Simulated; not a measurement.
# Ionising neptunium step by step, Np²⁴⁺ to Np⁴⁷⁺

The task here is to estimate one member of a computed series from the others.

Program: a radial shooting solver on a logarithmic mesh, Libxc functionals. Level of theory: scalar-relativistic Kohn-Sham, exchange-only LDA, spin-polarised, spherical densities, point nucleus; open shells are filled with parallel spins first. These are calculated values, not measurements, unless marked.

## The atom as given

| Item | Value |
| --- | --- |
| element | neptunium (Z = 93) |
| charges | 24 to 47 |
| first configuration | [Xe] 4f14 5d1 |
| last configuration | [Kr] 4d10 |

Outer shells as boxes (Hund's rule):

Np²⁴⁺
```
[Xe] core
4f [↑↓][↑↓][↑↓][↑↓][↑↓][↑↓][↑↓]
5d [↑ ][  ][  ][  ][  ]
```

Np⁴⁷⁺
```
[Kr] core
4d [↑↓][↑↓][↑↓][↑↓][↑↓]
```

The first run:

Input:

```text
Z 93
configuration [Xe] 4f14 5d1
relativity scalar-relativistic
functional lda,
spin polarised
nucleus point
c 137.035999084
```

Steps of the session up to this table: Np²⁴⁺, [Xe] 4f14 5d1.

One table of the session follows, with a row left open; its other results are not shown here.

From the orbitals of this run (lengths in bohr):

| level | <r> | outermost maximum (interpolated) | 90 % within | nodes |
| --- | --- | --- | --- | --- |
| 4f up | 0.3405 | 0.277 | 0.524 | 0 |
| 4f down | 0.3403 | 0.277 | 0.524 | 0 |
| 5s up | ? | ? | ? | ? |
| 5s down | 0.6216 | 0.605 | 0.869 | 4 |
| 5p up | 0.6812 | 0.664 | 0.955 | 3 |
| 5p down | 0.6807 | 0.663 | 0.955 | 3 |
| 5d up | 0.7444 | 0.722 | 1.05 | 2 |
| 5d down | 0.7440 | 0.721 | 1.05 | 2 |

Q: Estimate the row for 5s up from the others.

**Answer.** <r>: 0.6221; outermost maximum (interpolated): 0.606; 90 % within: 0.870; nodes: 4. In the column «<r>» it lies between 5s down (0.6216) and 5p down (0.6807).

Limits of these values: Open shells are spherical and high-spin; term and fine-structure splittings are not resolved.

Cost: 24 timed runs behind this took 0.22 to 0.3 s of wall time each (median 0.23 s), on one thread (processor not recorded).
